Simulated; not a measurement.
**Zr2C: one candidate structure**

Aim: relax Zr2C from this start, anti-CaCl2 type (Pnnm, No. 58), and see where it ends.

Method: DFT PBE, scalar-relativistic, plane waves, PAW.

## 1. Starting point

It takes space group Pnnm (No. 58, orthorhombic). Conventional cell: a = 4.955 Å, b = 5.106 Å, c = 3.335 Å, α = 90.00°, β = 90.00°, γ = 90.00°. Around Zr (site symmetry m) lie 3 C at 2.15 to 2.20 Å. Around C (site symmetry 2/m) lie 6 Zr at 2.15 to 2.20 Å.

Coordinates:

```
CELL_PARAMETERS angstrom
4.95495 0.00000 0.00000
0.00000 5.10583 0.00000
0.00000 0.00000 3.33507
ATOMIC_POSITIONS crystal
Zr 0.22500 0.82500 0.50000
Zr 0.72500 0.67500 0.00000
Zr 0.77500 0.17500 0.50000
Zr 0.27500 0.32500 0.00000
C 0.50000 0.50000 0.50000
C 0.00000 0.00000 0.00000
```

## 2. Probe: one point at the start

input.yaml

```yaml
crystal:
  lattice:
    - [4.9549545901, 0.0, 0.0]
    - [0.0, 5.1058266049, 0.0]
    - [0.0, 0.0, 3.3350655895]
  atoms:
    - { symbol: Zr, position: [0.225, 0.825, 0.5] }
    - { symbol: Zr, position: [0.725, 0.675, 0.0] }
    - { symbol: Zr, position: [0.775, 0.175, 0.5] }
    - { symbol: Zr, position: [0.275, 0.325, 0.0] }
    - { symbol: C, position: [0.5, 0.5, 0.5] }
    - { symbol: C, position: [0.0, 0.0, 0.0] }
basis:
  ecutwfc: 420
kpoints:
  mp_grid: { grid: [4, 4, 6] }
hamiltonian:
  xc: pbe
scf:
  occupations: { method: gaussian, width: 0.1 }
  lower_state_search: "off"
output:
  forces: true
  stress: true
  eigenvalues: true
```

On the command line:

```
$ dft run input.yaml --threads 1 --pin off --max-ram 2560MiB --backend cpu --events-out ev --progress --plain --runs-dir out
```

Standard output (excerpt; [...] marks lines left out):

```text
Warning: RAYON_NUM_THREADS=1 ignored (pool sized by the plan → 1); use --threads N
[...]
Pseudopotentials: kind: paw
Pseudopotential: Zr, paw, valence charge 12, recommended cutoff 420 eV (normal), Zr.paw
Pseudopotential: C, paw, valence charge 4, recommended cutoff 420 eV (normal), C.paw
Functional definition: PBE
[...]
Crystal: 6 atoms, lattice volume = 84.374 Å³
Basis set: ecut = 420 eV, 1651 PW (Γ), exchange–correlation on 72×72×48 points (8 copies of the dense FFT grid, shifted against one another)
Bands: 34, of which v1, the nominal top of the filled ones, is band 28 counted from 1 (27 counted from 0)
Symmetry: 8 space group operations
Space group: Pnnm (ITA 58), of the structure as read, at distance tolerance 4.4e-5 Å
k-points: 36 of 96
[...]
SCF iter   1: F=—  HF=-17238.294629 eV  |F-HF|=—  |Δ(HF+E_count)|=         —  Δρ=7.07e-3  dr2=3.88e-2  ethr=1.77e-3  ⟨swp⟩=4.8  Hψ=4871  notcnv=0
[...]
SCF iter   6: F=-17238.288678 eV  HF=-17238.288678 eV  |F-HF|=5.75e-10  |Δ(HF+E_count)|=   7.48e-8  Δρ=4.73e-6  dr2=1.55e-8  ethr=1.79e-10  ⟨swp⟩=6.6  Hψ=5117  notcnv=0
[...]
SCF converged after 6 iterations
Free energy (F): -17238.288678 eV
[...]
E sigma→0 (E₀):  -17238.278051 eV
Entropy (-TS):   -0.021254 eV (-3.542 meV/atom)
Fermi energy:    17.066432 eV
[...]
--- Forces (eV/Å), atoms counted from 1 ---
  atom   1  Zr     0.73098870    -0.55532440     0.00000000
  atom   2  Zr     0.73098870     0.55532440     0.00000000
  atom   3  Zr    -0.73098870     0.55532440     0.00000000
  atom   4  Zr    -0.73098870    -0.55532440     0.00000000
  atom   5  C      0.00000000     0.00000000     0.00000000
  atom   6  C      0.00000000     0.00000000     0.00000000
[...]
--- Stress (GPa, compression-positive) ---
       50.975964       0.000000       0.000000
        0.000000      50.453488       0.000000
        0.000000       0.000000      33.048153
  P = ⅓ Tr σ = 44.8259 GPa (448.259 kbar)
--- Band table (eV; the first three rows and the last of 36) ---
[...]
```

It took 6 s on 1 thread of Arm Neoverse V1, shared host; peak memory 0.37 GiB.

From the probe: pressure 44.8 GPa, largest force 0.92 eV/Å, gap on this mesh none (metal). Stress or forces are large, so a loose relaxation on a coarse mesh comes first.

## 3. A loose first relaxation

input.yaml: that of step 2 with these lines changed.

```diff
@@ -25 +25,6 @@
   eigenvalues: true
+relax:
+  adjacent_minimum: "off"
+  f_tol: 0.04
+  max_steps: 70
+  cell: { stress_tol: 0.4 }
```

On the command line:

```
$ dft run input.yaml --threads 1 --pin off --max-ram 2560MiB --backend cpu --events-out ev --progress --plain --runs-dir out
```

Standard output:

```text
Warning: RAYON_NUM_THREADS=1 ignored (pool sized by the plan → 1); use --threads N
Engine: dft, aarch64-unknown-linux-gnu
[... 4 set-up lines as earlier in the session ...]
  parameter kappa = 0.804
  parameter beta = 0.06672455060314922
  exchange = pbe_x(kappa = kappa, mu = beta*pi^2/3)
  correlation = pbe_c(beta = beta)
Crystal: 6 atoms, lattice volume = 84.374 Å³
Basis set: ecut = 420 eV, 1651 PW (Γ), exchange–correlation on 72×72×48 points (8 copies of the dense FFT grid, shifted against one another)
Bands: 34, of which v1, the nominal top of the filled ones, is band 28 counted from 1 (27 counted from 0)
[... 2 set-up lines as earlier in the session ...]
k-points: 36 of 96
Non-local potential: Zr, projectors of the file, l = 0: 3, l = 1: 2, l = 2: 2, l = 3: 2
Non-local potential: C, projectors of the file, l = 0: 2, l = 1: 2, l = 2: 1
PAW form: soft (Blöchl's): semilocal exchange-correlation on the pseudo side does not see the compensation charge
PAW one-centre angular grid: Zr, 590 points (default); XC on 64 Gauss nodes
PAW one-centre angular grid: C, 110 points (default); XC on 64 Gauss nodes
Initial density: superposition of atomic densities (neutral atoms: chi_scale 0, normalization atom), corrected by the library's trained network
Initial wavefunctions: pseudopotential atomic-orbital guess
Functional: x = pbe(κ = 0.804, μ = 0.2195149727645171), c = pbe(β = 0.06672455060314922)
SCF iter   1: F=—  HF=-17238.294629 eV  |F-HF|=—  |Δ(HF+E_count)|=         —  Δρ=7.07e-3  dr2=3.88e-2  ethr=1.77e-3  ⟨swp⟩=4.8  Hψ=4871  notcnv=0
preconditioner: auto → Kerker (q_TF=auto, 2.548 Å⁻¹)  [metal: Δε(μ)=0.032 eV  Ē_g=16.810 eV  σ=0.100 eV  W_gap=0.18  n_scr=22 (ndim 8)  ℏωp=28.0 eV  f_vac=0.000  D(μ)=4.48/eV (n_scr^D=38)]
SCF iter   2: F=—  HF=-17238.290052 eV  |F-HF|=—  |Δ(HF+E_count)|=   4.58e-3  Δρ=4.05e-3  dr2=1.15e-2  ethr=6.93e-5  ⟨swp⟩=1.4  Hψ=1582  notcnv=0
SCF iter   3: F=—  HF=-17238.288796 eV  |F-HF|=—  |Δ(HF+E_count)|=   1.26e-3  Δρ=1.04e-3  dr2=1.00e-3  ethr=2.06e-5  ⟨swp⟩=2.6  Hψ=2014  notcnv=0
SCF iter   4: F=—  HF=-17238.288677 eV  |F-HF|=—  |Δ(HF+E_count)|=   1.19e-4  Δρ=2.11e-4  dr2=1.87e-5  ethr=1.79e-6  ⟨swp⟩=2.0  Hψ=1606  notcnv=0
SCF iter   5: F=—  HF=-17238.288678 eV  |F-HF|=—  |Δ(HF+E_count)|=   1.44e-6  Δρ=2.87e-5  dr2=4.97e-7  ethr=3.34e-8  ⟨swp⟩=2.4  Hψ=2199  notcnv=0
SCF iter   6: F=-17238.288678 eV  HF=-17238.288678 eV  |F-HF|=5.71e-10  |Δ(HF+E_count)|=   7.50e-8  Δρ=4.73e-6  dr2=1.55e-8  ethr=1.79e-10  ⟨swp⟩=6.6  Hψ=5128  notcnv=0
SCF 1 converged in 6 iterations: F = -17238.288678 eV  dr2 = 1.55e-8
relax step   1: F+E_penalty+E_count = -17238.28867805 eV  Δ(F+E_penalty+E_count) = +0.000e0 eV  max|allowed force component| = 7.310e-1 eV/Å  Δτ_max = 0.0000 Å  P = +44.826 GPa  Ω = 84.374 Å³  (6 SCF iters, dr2 threshold 1.00e-7 eV, accepted)
Crystal: 6 atoms, lattice volume = 94.909 Å³
Basis set: ecut = 420 eV, 1875 PW (Γ), exchange–correlation on 72×72×48 points (8 copies of the dense FFT grid, shifted against one another)
Initial density: handed on by an earlier stage of this run
Initial wavefunctions: those handed on with the density
iter 1 solved again at ethr=1.50e-3 eV; its pass at ethr=3.10e-3 eV (dr2=8.40e-1 eV) is discarded
SCF iter   1: F=—  HF=-17240.497007 eV  |F-HF|=—  |Δ(HF+E_count)|=         —  Δρ=2.27e-2  dr2=8.53e-1  ethr=1.50e-3  ⟨swp⟩=1.0  Hψ=6140  notcnv=0
preconditioner: auto → Kerker (q_TF=auto, 2.499 Å⁻¹)  [metal: Δε(μ)=0.049 eV  Ē_g=5.149 eV  σ=0.100 eV  W_gap=0.26  n_scr=30 (ndim 8)  ℏωp=18.7 eV  f_vac=0.000  D(μ)=2.87/eV (n_scr^D=18)]
SCF iter   2: F=—  HF=-17240.320594 eV  |F-HF|=—  |Δ(HF+E_count)|=   1.76e-1  Δρ=5.49e-3  dr2=6.54e-2  ethr=1.50e-3  ⟨swp⟩=2.0  Hψ=1849  notcnv=0
SCF iter   3: F=—  HF=-17240.307103 eV  |F-HF|=—  |Δ(HF+E_count)|=   1.35e-2  Δρ=2.55e-3  dr2=1.11e-2  ethr=1.17e-4  ⟨swp⟩=2.0  Hψ=1626  notcnv=0
SCF iter   4: F=—  HF=-17240.303512 eV  |F-HF|=—  |Δ(HF+E_count)|=   3.59e-3  Δρ=4.53e-4  dr2=2.91e-4  ethr=1.99e-5  ⟨swp⟩=2.1  Hψ=1725  notcnv=0
SCF iter   5: F=—  HF=-17240.303439 eV  |F-HF|=—  |Δ(HF+E_count)|=   7.22e-5  Δρ=1.33e-4  dr2=1.98e-5  ethr=5.19e-7  ⟨swp⟩=2.0  Hψ=1625  notcnv=0
SCF iter   6: F=-17240.303436 eV  HF=-17240.303436 eV  |F-HF|=1.21e-7  |Δ(HF+E_count)|=   3.49e-6  Δρ=1.84e-5  dr2=3.65e-7  ethr=1.07e-9  ⟨swp⟩=5.8  Hψ=5904  notcnv=0
SCF 2 converged in 6 iterations: F = -17240.303436 eV  dr2 = 3.65e-7
relax step   2: F+E_penalty+E_count = -17240.30343580 eV  Δ(F+E_penalty+E_count) = -2.015e0 eV  max|allowed force component| = 4.655e-2 eV/Å  Δτ_max = 0.0261 Å  P = +13.859 GPa  Ω = 94.909 Å³  energy of the carried Pulay correction = -9.436e-3 eV  (6 SCF iters, dr2 threshold 6.00e-7 eV, accepted)
Crystal: 6 atoms, lattice volume = 99.872 Å³
Basis set: ecut = 420 eV, 1943 PW (Γ), exchange–correlation on 72×72×48 points (8 copies of the dense FFT grid, shifted against one another)
iter 1 solved again at ethr=2.33e-4 eV; its pass at ethr=3.10e-3 eV (dr2=1.31e-1 eV) is discarded
SCF iter   1: F=—  HF=-17240.696678 eV  |F-HF|=—  |Δ(HF+E_count)|=         —  Δρ=9.40e-3  dr2=1.36e-1  ethr=2.33e-4  ⟨swp⟩=1.1  Hψ=6345  notcnv=0
preconditioner: auto → Kerker (q_TF=auto, 2.478 Å⁻¹)  [metal: Δε(μ)=0.091 eV  Ē_g=5.107 eV  σ=0.100 eV  W_gap=0.44  n_scr=22 (ndim 8)  ℏωp=18.2 eV  f_vac=0.000  D(μ)=2.60/eV (n_scr^D=10)]
SCF iter   2: F=—  HF=-17240.670105 eV  |F-HF|=—  |Δ(HF+E_count)|=   2.66e-2  Δρ=3.17e-3  dr2=1.37e-2  ethr=2.33e-4  ⟨swp⟩=2.0  Hψ=1548  notcnv=0
SCF iter   3: F=—  HF=-17240.667329 eV  |F-HF|=—  |Δ(HF+E_count)|=   2.78e-3  Δρ=1.43e-3  dr2=2.94e-3  ethr=2.45e-5  ⟨swp⟩=2.1  Hψ=1553  notcnv=0
SCF iter   4: F=—  HF=-17240.666454 eV  |F-HF|=—  |Δ(HF+E_count)|=   8.76e-4  Δρ=2.25e-4  dr2=6.97e-5  ethr=5.25e-6  ⟨swp⟩=2.2  Hψ=1703  notcnv=0
SCF iter   5: F=—  HF=-17240.666516 eV  |F-HF|=—  |Δ(HF+E_count)|=   6.26e-5  Δρ=4.04e-5  dr2=1.60e-6  ethr=1.24e-7  ⟨swp⟩=2.0  Hψ=1580  notcnv=0
SCF iter   6: F=-17240.666516 eV  HF=-17240.666516 eV  |F-HF|=3.22e-9  |Δ(HF+E_count)|=   6.83e-8  Δρ=7.90e-6  dr2=5.25e-8  ethr=1.07e-9  ⟨swp⟩=5.7  Hψ=4719  notcnv=0
SCF 3 converged in 6 iterations: F = -17240.666516 eV  dr2 = 5.25e-8
relax step   3: F+E_penalty+E_count = -17240.66651627 eV  Δ(F+E_penalty+E_count) = -3.631e-1 eV  max|allowed force component| = 4.329e-1 eV/Å  Δτ_max = 0.0471 Å  P = +3.631 GPa  Ω = 99.872 Å³  energy of the carried Pulay correction = -1.351e-2 eV  (6 SCF iters, dr2 threshold 6.00e-7 eV, accepted)
[... 11 lines left out ...]
relax step   4: F+E_penalty+E_count = -17240.74411037 eV  Δ(F+E_penalty+E_count) = -7.759e-2 eV  max|allowed force component| = 4.504e-2 eV/Å  Δτ_max = 0.0604 Å  P = +0.003 GPa  Ω = 102.543 Å³  energy of the carried Pulay correction = -1.561e-2 eV  (6 SCF iters, dr2 threshold 6.00e-7 eV, accepted)
[... 10 lines left out ...]
relax step   5: F+E_penalty+E_count = -17240.75346857 eV  Δ(F+E_penalty+E_count) = -9.358e-3 eV  max|allowed force component| = 2.026e-2 eV/Å  Δτ_max = 0.0783 Å  P = +0.124 GPa  Ω = 102.622 Å³  energy of the carried Pulay correction = -1.568e-2 eV  (6 SCF iters, dr2 threshold 1.27e-7 eV, accepted)
[... 9 lines left out ...]
relax step   6: F+E_penalty+E_count = -17240.75416184 eV  Δ(F+E_penalty+E_count) = -6.933e-4 eV  max|allowed force component| = 6.311e-3 eV/Å  Δτ_max = 0.0061 Å  P = -0.048 GPa  Ω = 102.718 Å³  energy of the carried Pulay correction = -1.575e-2 eV  (4 SCF iters, dr2 threshold 5.31e-7 eV, accepted)
[... 10 lines left out ...]
relax step   7: F+E_penalty+E_count = -17240.79083791 eV  Δ(F+E_penalty+E_count) = -3.668e-2 eV  max|allowed force component| = 5.409e-3 eV/Å  Δτ_max = 0.0000 Å  P = +0.304 GPa  Ω = 102.718 Å³  stress off target by 4.50e-1 GPa  SCF on the basis re-selected at this cell (its energy is not comparable with the rows above)  (5 SCF iters)
[... 10 lines left out ...]
relax step   8: F+E_penalty+E_count = -17240.79104415 eV  Δ(F+E_penalty+E_count) = -2.062e-4 eV  max|allowed force component| = 1.810e-3 eV/Å  Δτ_max = 0.0033 Å  P = -0.030 GPa  Ω = 102.941 Å³  energy of the carried Pulay correction = -1.552e-4 eV  (4 SCF iters, dr2 threshold 5.06e-7 eV, accepted)
iter 1 solved again at ethr=2.80e-8 eV; its pass at ethr=3.10e-3 eV (dr2=1.57e-5 eV) is discarded
SCF iter   1: F=—  HF=-17240.791238 eV  |F-HF|=—  |Δ(HF+E_count)|=         —  Δρ=1.41e-5  dr2=1.27e-7  ethr=2.80e-8  ⟨swp⟩=3.1  Hψ=8336  notcnv=0
preconditioner: auto → Kerker (q_TF=auto, 2.465 Å⁻¹)  [metal: Δε(μ)=0.085 eV  Ē_g=5.134 eV  σ=0.100 eV  W_gap=0.45  n_scr=30 (ndim 8)  ℏωp=17.9 eV  f_vac=0.000  D(μ)=3.24/eV (n_scr^D=22)]
SCF iter   2: F=—  HF=-17240.791232 eV  |F-HF|=—  |Δ(HF+E_count)|=   6.13e-6  Δρ=8.39e-6  dr2=5.99e-8  ethr=2.27e-10  ⟨swp⟩=2.0  Hψ=1517  notcnv=0
SCF iter   3: F=-17240.791232 eV  HF=-17240.791232 eV  |F-HF|=1.19e-9  |Δ(HF+E_count)|=   2.02e-8  Δρ=1.50e-6  dr2=1.10e-9  ethr=6.86e-12  ⟨swp⟩=4.0  Hψ=5210  notcnv=0
SCF 9 converged in 3 iterations: F = -17240.791232 eV  dr2 = 1.10e-9
relax step   9: F+E_penalty+E_count = -17240.79123179 eV  Δ(F+E_penalty+E_count) = -1.876e-4 eV  max|allowed force component| = 1.839e-3 eV/Å  Δτ_max = 0.0000 Å  P = -0.030 GPa  Ω = 102.941 Å³  stress off target by 4.93e-2 GPa  SCF on the basis re-selected at this cell (its energy is not comparable with the rows above)  (3 SCF iters)
basis re-selected at this cell: Δ(F+E_penalty+E_count) = -1.876e-4 eV, ΔP = +0.000 GPa vs the last step (what re-selecting the basis moved, of the pressure what is left beyond the Pulay correction that the steps carried, after the strain that the cell walked since its last selection, with what the two solves' SCF thresholds leave and, on support functions, any second-order correction that the steps lacked; it is no measure of the basis error at this ecutwfc). This SCF's stress stands 4.93e-2 GPa from its target on what of the cell is left free (relax.cell.stress_tol is 4.00e-1 GPa) and its largest allowed force component is 1.84e-3 eV/Å (relax.f_tol is 4.00e-2 eV/Å): within both
SCF converged after 3 iterations
Free energy (F): -17240.791232 eV
Harris-Foulkes:  -17240.791232 eV  (|F-HF|=1.19e-9)
Internal energy: -17240.775055 eV  (E = F + TS)
E sigma→0 (E₀):  -17240.783143 eV
Entropy (-TS):   -0.016177 eV (-2.696 meV/atom)
Fermi energy:    13.572715 eV
--- Per-component energies (eV) ---
  E_band       = -338.941965
  E_kinetic    = 1509.700949
  E_local      = -2669.260506  (includes V_loc(G=0)·N_el)
  E_nonlocal   = 368.664760
  E_hartree    = 834.865701
  E_xc         = -745.169322
  E_vxc        = -886.023335  (∫ρ·V_xc dr)
  E_paw        = -12012.136673  (= ΣΔE_a)
  E_vpaw       = -331.755925  (= ΣTr[D̂ρ^β])
  E_aug_tail   = 0.000110  (compensation charges beyond the density's cutoff)
  E_ewald      = -4527.440074
  E_smearing   = -0.016177  (= −TS)
  E_closure    = 0.000000  (closes the sum)
  Σ components = -17240.791232   (vs F -17240.791232, Δ=0.00e0)
--- Forces (eV/Å), atoms counted from 1 ---
  atom   1  Zr    -0.00038033     0.00183920     0.00000000
  atom   2  Zr    -0.00038033    -0.00183920     0.00000000
  atom   3  Zr     0.00038033    -0.00183920     0.00000000
  atom   4  Zr     0.00038033     0.00183920     0.00000000
  atom   5  C      0.00000000     0.00000000     0.00000000
  atom   6  C      0.00000000     0.00000000     0.00000000
  max |Σ_I F_I| component: 2.17e-18 eV/Å
--- Stress (GPa, compression-positive) ---
       -0.045819       0.000000       0.000000
        0.000000      -0.049269       0.000000
        0.000000       0.000000       0.004618
  P = ⅓ Tr σ = -0.0302 GPa (-0.302 kbar)
--- Band table (eV; the first three rows and the last of 36) ---
  k-point 0: bands = ["-34.7913", "-34.6829", "-34.6829", "-34.6401", "-13.3686", "-13.1376", "-12.9949", "-12.9940", "-12.8056", "-12.5850", "-12.5849", "-12.5710", "-12.5202", "-12.4721", "-12.4393", "-12.4392", "2.8303", "4.7711", "9.1683", "9.1701", "10.2756", "10.4504", "11.3838", "11.3876", "12.3012", "12.7138", "13.9425", "14.5651", "14.6037", "15.2167", "15.2209", "15.3587", "15.6342", "15.6415"]
  k-point 1: bands = ["-34.7750", "-34.6767", "-34.6767", "-34.6439", "-13.3132", "-13.0900", "-12.9553", "-12.9544", "-12.8646", "-12.6722", "-12.6721", "-12.6328", "-12.5677", "-12.5545", "-12.4612", "-12.4611", "3.0690", "4.7247", "9.6160", "9.6178", "9.7661", "11.0608", "11.3912", "11.3943", "12.0413", "12.7423", "13.6064", "13.8849", "14.0690", "14.0715", "15.1200", "15.8817", "16.3162", "16.3282"]
  k-point 2: bands = ["-34.7350", "-34.6643", "-34.6642", "-34.6591", "-13.1837", "-12.9640", "-12.9426", "-12.8818", "-12.8813", "-12.8632", "-12.8134", "-12.8133", "-12.7011", "-12.6539", "-12.5282", "-12.5281", "3.5963", "4.5087", "9.5756", "10.5194", "10.5204", "11.0544", "11.3673", "11.3693", "11.9490", "13.0459", "13.1145", "13.1166", "13.1462", "13.2315", "15.8670", "16.3814", "16.3846", "17.0803"]
  k-point 35: bands = ["-34.6878", "-34.6878", "-34.6609", "-34.6609", "-13.2856", "-13.2856", "-13.1654", "-13.1654", "-12.7417", "-12.7417", "-12.6144", "-12.6144", "-12.5860", "-12.5860", "-12.5852", "-12.5852", "3.9720", "3.9720", "10.2674", "10.2674", "10.5617", "10.5617", "10.8705", "10.8705", "13.0963", "13.0963", "13.1758", "13.1758", "13.8144", "13.8144", "15.1875", "15.1875", "16.6743", "16.6743"]
--- Relaxed structure (7 steps of the walk, 7 accepted, 2 SCFs on fresh bases) ---
  F+E_penalty+E_count = -17240.79123179 eV   max|allowed force component| = 1.839e-3 eV/Å   (the final SCF, on the basis selected at the relaxed cell)
  cell:  # Å, volume = 102.9413 Å³
    - [5.507579327645281, 0.0, 0.0]
    - [0.0, 5.506527712399341, 0.0]
    - [0.0, 0.0, 3.394304887622793]
  atoms:
    - { symbol: Zr, position: [0.20267455753941982, 0.7969673724920053, 0.5] }
    - { symbol: Zr, position: [0.7026745575394198, 0.7030326275079948, 0.0] }
    - { symbol: Zr, position: [0.7973254424605802, 0.20303262750799475, 0.5] }
    - { symbol: Zr, position: [0.29732544246058024, 0.2969673724920053, 0.0] }
    - { symbol: C, position: [0.5, 0.5, 0.5] }
    - { symbol: C, position: [-5.834979394304256e-20, -4.530049321330298e-19, 0.0] }
```

Run time: 72 s. Hardware: 1 thread of Arm Neoverse V1, shared host; peak memory 0.4 GiB.

Step by step:

```csv
step,energy from step 1 (eV/cell),largest force component (eV/Å),pressure (GPa),volume (Å³)
1,0.0000,0.7310,44.83,84.37
2,-2.0148,0.0466,13.86,94.91
3,-2.3778,0.4329,3.63,99.87
4,-2.4554,0.0450,0.00,102.54
5,-2.4648,0.0203,0.12,102.62
6,-2.4655,0.0063,-0.05,102.72
7,-2.5022,0.0054,0.30,102.72
8,-2.5024,0.0018,-0.03,102.94
9,-2.5026,0.0018,-0.03,102.94
```

Step 1 is the start. Steps 7, 9 each repeat the geometry before them on a plane-wave basis chosen anew, so the energy can jump there without any move.

|  | before | after | change |
| --- | --- | --- | --- |
| a (Å) | 4.955 | 5.508 | +11.2 % |
| b (Å) | 5.106 | 5.507 | +7.8 % |
| c (Å) | 3.335 | 3.394 | +1.8 % |
| volume (Å³/atom) | 14.06 | 17.16 | +22.0 % |
| shortest distance (Å) | 2.147 | 2.314 | +7.8 % |
| space group (0.01 Å) | Pnnm | P4_2/mnm | changed |

Forces and stress were held to the start's 8 operations: a distortion of lower symmetry was not tested.

[end of part 1 of 2]
